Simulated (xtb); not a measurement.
# A workflow on doublet CH4AlClSe+

Wanted: a geometry optimisation (doublet CH4AlClSe+, GFN0-xTB), then vibrational wavenumbers (doublet CH4AlClSe+, GFN0-xTB) of CH4AlClSe. 

The results are computed with xtb 6.7.1 later snapshot.

1 further run of the same task is left out (set aside as unsound or not needed).

**1. Starting point**

CH4AlClSe+: 8 atoms, total charge +1, spin state doublet. As SMILES of the parent species, `[CH3][Al]([Cl])[SeH]`. Geometry: a rough force-field guess. This is one conformer, not always the lowest. That shape belongs to the parent species and isn't relaxed for this state. The run starts from this shape.

Bond lengths: C1–Al2 1.929 Å, Al2–Cl3 2.178 Å, Al2–Se4 2.350 Å, C1–H5 1.159 Å, C1–H6 1.130 Å, C1–H7 1.129 Å, Se4–H8 1.545 Å. Angles: C1–Al2–Cl3 119.0°, C1–Al2–Se4 122.1°, Cl3–Al2–Se4 118.8°, Al2–C1–H5 110.7°, Al2–C1–H6 113.6°, Al2–C1–H7 112.4°, Al2–Se4–H8 90.3°, H5–C1–H6 106.3°, H5–C1–H7 106.5°, H6–C1–H7 106.9°.

**2. A geometry optimisation at GFN0-xTB (run 1)**

File .CHRG:

```
1
```

File .UHF:

```
1
```

File struc.xyz:

```xyz
8

C     -0.20940000     1.23650000    -0.26130000
Al     0.58390000    -0.50600000    -0.02360000
Cl     2.65420000    -0.64410000     0.63950000
Se    -0.60520000    -2.48860000    -0.44740000
H     -1.30450000     1.14170000    -0.62750000
H     -0.24460000     1.85000000     0.68730000
H      0.33420000     1.85580000    -1.03320000
H     -1.11640000    -2.50230000     1.01020000
```

Started as:

```
xtb struc.xyz -o tight --molden --gfn0 -P 1 > struc.out
```

Output:

```text
* xtb version 6.7.1
   ID    Z sym.   atoms
    1    6 C      1
    2   13 Al     2
    3   17 Cl     3
    4   34 Se     4
    5    1 H      5-8

           -------------------------------------------------
          |                Calculation Setup                |
           -------------------------------------------------

          program call               : xtb struc.xyz -o tight --molden --gfn0 -P 1
          coordinate file            : struc.xyz
          omp threads                :                     1

########################################################################
[WARNING] Please study the warnings concerning your input carefully
-1- prog_main_parseArguments: The use of '--gfn0' is discouraged, please use '--gfn 0' next time
########################################################################

           -------------------------------------------------
          |                 G F N 0 - x T B                 |
           -------------------------------------------------

      * Hamiltonian:
        H0-scaling (s, p, d)           2.000000    2.486800    2.270000
        zeta-weighting                 1.000000
      * Dispersion:
        s8                             2.850000
        a1                             0.800000
        a2                             4.600000
        s9                             0.000000
      * Repulsion:
        kExp                           1.500000
        rExp                           1.000000
      * Coulomb:
        alpha                          0.000000
        third order                    atomic
        anisotropic                    false
      * Polar bond correction:
        rad-shift                      0.053700
        strength                      -0.012900
        en-exp                         3.484700
        en-scale                       0.509700

          ...................................................
          :                      SETUP                      :
          :.................................................:
          :  # basis functions                  42          :
          :  # atomic orbitals                  39          :
          :  # shells                           19          :
          :  # electrons                        23          :
          :  electronic temp.          300.0000000     K    :
          :  accuracy                    1.0000000          :
          :  -> integral cutoff          0.2500000E+02      :
          :  -> integral neglect         0.1000000E-07      :
          ...................................................
  Checking positiv definite overlap ...  done.

         #    Occupation            Energy/Eh            Energy/eV
      -------------------------------------------------------------
         1        2.0000           -0.9774620             -26.5981
       ...           ...                  ...                  ...
         6        2.0000           -0.5079967             -13.8233
         7        2.0000           -0.4842917             -13.1782
         8        2.0000           -0.4642765             -12.6336
[... 8 lines of this table left out ...]
        17                         -0.1334183              -3.6305
       ...                                ...                  ...
        39                          2.0360320              55.4033
      -------------------------------------------------------------
                  HL-Gap            0.1515102 Eh            4.1228 eV
             Fermi-level            0.0000000 Eh            0.0000 eV

 EHT (total)                   0 d,  0 h,  0 min,  0.002 sec
 EHT setup                      ...        0 min,  0.000 sec (  1.827%)
 Coordination number            ...        0 min,  0.000 sec (  0.810%)
 EEQ model density              ...        0 min,  0.000 sec (  0.791%)
 D4 Dispersion                  ...        0 min,  0.000 sec (  3.181%)
 Integral evaluation            ...        0 min,  0.001 sec ( 25.824%)
 Cholesky factorization         ...        0 min,  0.000 sec (  1.851%)
 Zeroth order Hamiltonian       ...        0 min,  0.000 sec ( 15.547%)
 Gradient calculation           ...        0 min,  0.001 sec ( 42.063%)

         :::::::::::::::::::::::::::::::::::::::::::::::::::::
         ::                     SUMMARY                     ::
         :::::::::::::::::::::::::::::::::::::::::::::::::::::
         :: total energy             -11.464781790443 Eh    ::
         :: gradient norm              0.068792622383 Eh/a0 ::
         :: HOMO-LUMO gap              4.122802344860 eV    ::
         ::.................................................::
         :: H0 energy                -12.858079078754 Eh    ::
         :: repulsion energy           0.064866549561 Eh    ::
         :: electrostat energy         1.330162746736 Eh    ::
         :: -> Gsolv                   0.000000000000 Eh    ::
         ::    -> Gsasa                0.000000000000 Eh    ::
         ::    -> Gshift               0.000000000000 Eh    ::
         :: dispersion energy         -0.001732007986 Eh    ::
         :: short-range corr.          0.000000000000 Eh    ::
         :: add. restraining           0.000000000000 Eh    ::
         :: total charge               1.000000000000 e     ::
         :::::::::::::::::::::::::::::::::::::::::::::::::::::

[... 19 lines left out ...]
          :   energy convergence         0.1000000E-05 Eh   :
          :   grad. convergence          0.8000000E-03 Eh/α :
[... 20 lines left out ...]
 * total energy  :   -11.4647818 Eh     change        0.0000000E+00 Eh
[... 8 lines left out ...]
 * total energy  :   -11.4722231 Eh     change       -0.7441316E-02 Eh
[... 8 lines left out ...]
 * total energy  :   -11.4740605 Eh     change       -0.1837352E-02 Eh
[... 8 lines left out ...]
 * total energy  :   -11.4754354 Eh     change       -0.1374975E-02 Eh
[... 8 lines left out ...]
 * total energy  :   -11.4765017 Eh     change       -0.1066278E-02 Eh
[... 8 lines left out ...]
 * total energy  :   -11.4770774 Eh     change       -0.5757261E-03 Eh
[... 8 lines left out ...]
 * total energy  :   -11.4773188 Eh     change       -0.2413973E-03 Eh
[... 8 lines left out ...]
 * total energy  :   -11.4775371 Eh     change       -0.2182412E-03 Eh
[... 8 lines left out ...]
 * total energy  :   -11.4776392 Eh     change       -0.1021573E-03 Eh
[... 8 lines left out ...]
 * total energy  :   -11.4777042 Eh     change       -0.6491777E-04 Eh
[... 8 lines left out ...]
 * total energy  :   -11.4777272 Eh     change       -0.2308989E-04 Eh
[... 8 lines left out ...]
 * total energy  :   -11.4777355 Eh     change       -0.8271703E-05 Eh
[... 8 lines left out ...]
 * total energy  :   -11.4777413 Eh     change       -0.5752576E-05 Eh
[... 8 lines left out ...]
 * total energy  :   -11.4777495 Eh     change       -0.8257800E-05 Eh
[... 8 lines left out ...]
 * total energy  :   -11.4777593 Eh     change       -0.9808309E-05 Eh
[... 8 lines left out ...]
 * total energy  :   -11.4777622 Eh     change       -0.2906029E-05 Eh
[... 8 lines left out ...]
 * total energy  :   -11.4777648 Eh     change       -0.2598275E-05 Eh
[... 8 lines left out ...]
 * total energy  :   -11.4777670 Eh     change       -0.2133004E-05 Eh
[... 8 lines left out ...]
 * total energy  :   -11.4777681 Eh     change       -0.1143415E-05 Eh
[... 8 lines left out ...]
 * total energy  :   -11.4777687 Eh     change       -0.6298080E-06 Eh
[... 4 lines left out ...]
   *** GEOMETRY OPTIMIZATION CONVERGED AFTER 20 ITERATIONS ***
[... 2 lines left out ...]
 total energy gain   :        -0.0129870 Eh       -8.1494 kcal/mol
[... 15 lines left out ...]
 final structure:
[... 34 lines left out ...]
          |                Final Singlepoint                |
[... 31 lines left out ...]
 EHT (total)                   0 d,  0 h,  0 min,  0.002 sec
 EHT setup                      ...        0 min,  0.000 sec (  1.062%)
 Coordination number            ...        0 min,  0.000 sec (  0.354%)
 EEQ model density              ...        0 min,  0.000 sec (  0.717%)
 D4 Dispersion                  ...        0 min,  0.000 sec (  2.054%)
 Integral evaluation            ...        0 min,  0.001 sec ( 29.868%)
 Cholesky factorization         ...        0 min,  0.000 sec (  0.778%)
 Zeroth order Hamiltonian       ...        0 min,  0.000 sec ( 12.211%)
 Gradient calculation           ...        0 min,  0.001 sec ( 47.439%)

         :::::::::::::::::::::::::::::::::::::::::::::::::::::
         ::                     SUMMARY                     ::
         :::::::::::::::::::::::::::::::::::::::::::::::::::::
         :: total energy             -11.477768741849 Eh    ::
         :: gradient norm              0.000105568929 Eh/a0 ::
         :: HOMO-LUMO gap              4.069421571970 eV    ::
         ::.................................................::
         :: H0 energy                -12.901993018961 Eh    ::
         :: repulsion energy           0.087749266790 Eh    ::
         :: electrostat energy         1.338274098011 Eh    ::
         :: -> Gsolv                   0.000000000000 Eh    ::
         ::    -> Gsasa                0.000000000000 Eh    ::
         ::    -> Gshift               0.000000000000 Eh    ::
         :: dispersion energy         -0.001799087688 Eh    ::
         :: short-range corr.          0.000000000000 Eh    ::
         :: add. restraining           0.000000000000 Eh    ::
         :: total charge               1.000000000000 e     ::
         :::::::::::::::::::::::::::::::::::::::::::::::::::::

           -------------------------------------------------
          |                Property Printout                |
           -------------------------------------------------

    * Orbital Energies and Occupations

         #    Occupation            Energy/Eh            Energy/eV
      -------------------------------------------------------------
         1        2.0000           -0.9784320             -26.6245
         2        2.0000           -0.7719201             -21.0050
         3        2.0000           -0.6273122             -17.0700
[... 19 lines of this table left out ...]
        23                         -0.0632087              -1.7200
       ...                                ...                  ...
        39                          2.3438193              63.7786
      -------------------------------------------------------------
                  HL-Gap            0.1495485 Eh            4.0694 eV
             Fermi-level            0.0000000 Eh            0.0000 eV

     #   Z          covCN         q      C6AA      α(0)
     1   6          3.609    -0.521    37.231     8.902
     2  13          2.724     0.371   137.555    22.857
     3  17          0.769    -0.006    97.334    15.080
[... 4 lines of this table left out ...]
     8   1          1.189     0.188     1.157     1.679

 Mol. C6AA /au·bohr⁶  :       2120.102199
 Mol. C8AA /au·bohr⁸  :     121492.571108
 Mol. α(0) /au        :         78.704106

Wiberg/Mayer (AO) data.
largest (>0.10) Wiberg bond orders for each atom

 ---------------------------------------------------------------------------
     #   Z sym  total        # sym  WBO       # sym  WBO       # sym  WBO
 ---------------------------------------------------------------------------
     1   6      3.820 --     5      0.955     7      0.919     6      0.906
                             2      0.719     4      0.296
     2  13      2.833 --     3      0.977     4      0.828     1      0.719
                             8      0.137
     3  17      1.079 --     2      0.977
     4  34      2.057 --     8      0.848     2      0.828     1      0.296
     5   1      0.982 --     1      0.955
     6   1      0.984 --     1      0.906
     7   1      0.983 --     1      0.919
     8   1      0.980 --     4      0.848     2      0.137
 ---------------------------------------------------------------------------

Topologies differ in total number of bonds
Writing topology from bond orders to xtbtopo.mol

MOs/occ written to file <molden.input>

 dipole moment from electron density (au)
     X       Y       Z
  -0.3936  -1.1608  -0.0667  total (Debye):    3.120

           -------------------------------------------------
          |                Geometry Summary                 |
           -------------------------------------------------

      molecular mass/u    :      157.4363636
   center of mass at/Å    :        0.2171261      -1.3457090      -0.1153062
  moments of inertia/u·Å² :        0.1212726E+03   0.4249828E+03   0.5397816E+03
rotational constants/cm⁻¹ :        0.1390061E+00   0.3966663E-01   0.3123047E-01

 * 6 selected distances

     #   Z          #   Z                                           value/Å
     2  13          3  17                                         2.0612152
     2  13          4  34                                         2.3209210 (max)
     1   6          5   1                                         1.0822467 (min)
     1   6          6   1                                         1.0955018
     1   6          7   1                                         1.0926996
     4  34          8   1                                         1.4977209

 * 4 distinct bonds (by element types)

   Z      Z             #   av. dist./Å        max./Å        min./Å
   1 H    6 C           3     1.0901494     1.0955018     1.0822467
  13 Al  17 Cl          1     2.0612152     2.0612152     2.0612152
   1 H   34 Se          1     1.4977209     1.4977209     1.4977209
  13 Al  34 Se          1     2.3209210     2.3209210     2.3209210

optimized geometry written to: xtbopt.xyz

           -------------------------------------------------
          | TOTAL ENERGY              -11.477768741849 Eh   |
          | GRADIENT NORM               0.000105568929 Eh/α |
          | HOMO-LUMO GAP               4.069421571970 eV   |
           -------------------------------------------------

------------------------------------------------------------------------
------------------------------------------------------------------------
 total:
 * wall-time:     0 d,  0 h,  0 min,  0.046 sec
 *  cpu-time:     0 d,  0 h,  0 min,  0.046 sec
 * ratio c/w:     0.999 speedup
 SCF:
 * wall-time:     0 d,  0 h,  0 min,  0.002 sec
 *  cpu-time:     0 d,  0 h,  0 min,  0.002 sec
 * ratio c/w:     1.000 speedup
 ANC optimizer:
 * wall-time:     0 d,  0 h,  0 min,  0.036 sec
 *  cpu-time:     0 d,  0 h,  0 min,  0.036 sec
 * ratio c/w:     0.999 speedup
```

Standard error:

```text
normal termination of xtb
```

It also wrote xtbopt.xyz:

```text
8
 energy: -11.477768741849 gnorm: 0.000105568929 xtb: 6.7.1
C           -0.33407501729862        1.12933058979091       -0.29659486585171
Al           0.57555175097443       -0.62255562939679       -0.00691230809955
Cl           2.49728390386104       -0.57821877769094        0.73712193791458
Se          -0.81078316697747       -2.41361900676616       -0.51370684824006
H           -1.34680149086482        1.25439702798306       -0.65715174286678
H           -0.22954281487320        1.50496980356568        0.72716884249168
H            0.38252001921391        1.63203569128067       -0.95063721397747
H           -0.64195318403529       -1.96333969876625        0.90471219862926
```

Wall time 0.058 s (1 thread of Arm Neoverse V2, shared host).

The path in brief:

| step | energy from the first frame kept (eV) |
| --- | --- |
| 0 | 0.0000 |
| 1 | -0.2025 |
| 2 | -0.2525 |
| 3 | -0.2899 |
| 4 | -0.3189 |
| 5 | -0.3346 |
| 6 | -0.3412 |
| 7 | -0.3471 |
| 8 | -0.3499 |
| 9 | -0.3516 |
| 10 | -0.3523 |
| 11 | -0.3525 |
| 12 | -0.3526 |
| 13 | -0.3529 |
| 14 | -0.3531 |
| 15 | -0.3532 |
| 16 | -0.3533 |
| 17 | -0.3533 |
| 18 | -0.3534 |
| 19 | -0.3534 |

After the run. Bond lengths: C1–Al2 1.995 Å, Al2–Cl3 2.061 Å, Al2–Se4 2.321 Å, C1–H5 1.082 Å, C1–H6 1.096 Å, C1–H7 1.093 Å, Se4–H8 1.498 Å. Angles: C1–Al2–Cl3 117.3°, C1–Al2–Se4 111.9°, Cl3–Al2–Se4 130.7°, Al2–C1–H5 125.2°, Al2–C1–H6 97.0°, Al2–C1–H7 101.1°, Al2–Se4–H8 59.6°, H5–C1–H6 111.2°, H5–C1–H7 111.2°, H6–C1–H7 109.8°.

**3. Cation: the harmonic vibrations at GFN0-xTB (run 2)**

File input.xyz:

```xyz
8

C     -0.33407500     1.12933100    -0.29659500
Al     0.57555200    -0.62255600    -0.00691200
Cl     2.49728400    -0.57821900     0.73712200
Se    -0.81078300    -2.41361900    -0.51370700
H     -1.34680100     1.25439700    -0.65715200
H     -0.22954300     1.50497000     0.72716900
H      0.38252000     1.63203600    -0.95063700
H     -0.64195300    -1.96334000     0.90471200
```

Started as:

```
xtb input.xyz -c 1 -u 1 --gfn0 --hess --molden > xtb.out
```

Output (excerpt; [...] marks lines left out):

```text
* xtb version 6.7.1
[...]
          :  # basis functions                  42          :
[...]
          :  # electrons                        23          :
[...]
 Zeroth order Hamiltonian       ...        0 min,  0.000 sec ( 16.052%)
[...]
         ::                     SUMMARY                     ::
         :::::::::::::::::::::::::::::::::::::::::::::::::::::
         :: total energy             -11.477768741908 Eh    ::
         :: gradient norm              0.000105560017 Eh/a0 ::
         :: HOMO-LUMO gap              4.069420664415 eV    ::
         ::.................................................::
         :: H0 energy                -12.901993093495 Eh    ::
         :: repulsion energy           0.087749342688 Eh    ::
         :: electrostat energy         1.338274096533 Eh    ::
         :: -> Gsolv                   0.000000000000 Eh    ::
         ::    -> Gsasa                0.000000000000 Eh    ::
         ::    -> Gshift               0.000000000000 Eh    ::
         :: dispersion energy         -0.001799087634 Eh    ::
         :: short-range corr.          0.000000000000 Eh    ::
         :: add. restraining           0.000000000000 Eh    ::
         :: total charge               1.000000000000 e     ::
         :::::::::::::::::::::::::::::::::::::::::::::::::::::
[...]
        12        1.0006           -0.4120538             -11.2126 (HOMO)
        13                         -0.2625053              -7.1431 (LUMO)
[...]
     #   Z          covCN         q      C6AA      α(0)
     1   6          3.609    -0.521    37.231     8.902
     2  13          2.724     0.371   137.555    22.857
     3  17          0.769    -0.006    97.334    15.080
     4  34          1.758     0.066   225.564    26.242
     5   1          0.925     0.314     0.669     1.280
     6   1          0.929     0.287     0.749     1.353
     7   1          0.926     0.302     0.704     1.312
     8   1          1.189     0.188     1.157     1.679
[...]
          | TOTAL ENERGY              -11.477768741908 Eh   |
          | TOTAL ENTHALPY            -11.428406446806 Eh   |
          | TOTAL FREE ENERGY         -11.471784319030 Eh   |
          | GRADIENT NORM               0.000105560017 Eh/α |
[...]
```

Standard error:

```text
normal termination of xtb
```

It also wrote vibspectrum:

```text
$vibrational spectrum
#  mode     symmetry     wave number   IR intensity    selection rules
#                         cm**(-1)      (km*mol⁻¹)        IR
     1                      -0.00         0.00000          -
     2                      -0.00         0.00000          -
     3                      -0.00         0.00000          -
     4                      -0.00         0.00000          -
     5                       0.00         0.00000          -
     6                       0.00         0.00000          -
     7        a             89.71         6.41437         YES
     8        a            100.97         0.87170         YES
     9        a            110.34         4.73146         YES
    10        a            133.49         0.39625         YES
    11        a            220.59        21.67559         YES
    12        a            262.58         0.94996         YES
    13        a            327.34         6.02939         YES
    14        a            385.34        22.82394         YES
    15        a            423.41        19.59739         YES
    16        a            440.95         0.75390         YES
    17        a            483.75         2.66840         YES
    18        a            928.53        86.62810         YES
    19        a           1394.70        21.88713         YES
    20        a           1408.71        46.75191         YES
    21        a           1776.65        30.42050         YES
    22        a           2968.52        94.16120         YES
    23        a           3018.63        62.80497         YES
    24        a           3145.87        75.74714         YES
$end
```

It took 0.1 s on 1 thread of Arm Neoverse V2, shared host.

**4. Outcome**

| quantity | value |
| --- | --- |
| run 1, GFN0-xTB: total energy at the end | -11.47777 Eh |
| run 1, GFN0-xTB: HOMO energy (partly filled) | -11.21 eV |
| run 1, GFN0-xTB: LUMO energy | -7.14 eV |
| run 1, GFN0-xTB: dispersion energy | -4.72 kJ/mol |
| run 1, GFN0-xTB: mean polarisability (D4 model) | 78.7 bohr³ |
| cation: total energy | -11.47777 Eh |
| cation: HOMO energy (partly filled) | -11.21 eV |
| cation: LUMO energy | -7.14 eV |
| cation: dispersion energy | -4.72 kJ/mol |
| cation: mean polarisability (D4 model) | 78.7 bohr³ |
| cation: lowest harmonic wavenumber | 90 cm⁻¹ |
| cation: highest harmonic wavenumber | 3146 cm⁻¹ |
| cation: zero-point energy | 105.4 kJ/mol |

What this shows: The optimisation (run 1, GFN0-xTB) took 20 steps and changed the energy by -0.353 eV. All 18 modes (cation) are real, so the shape is a minimum at this level.
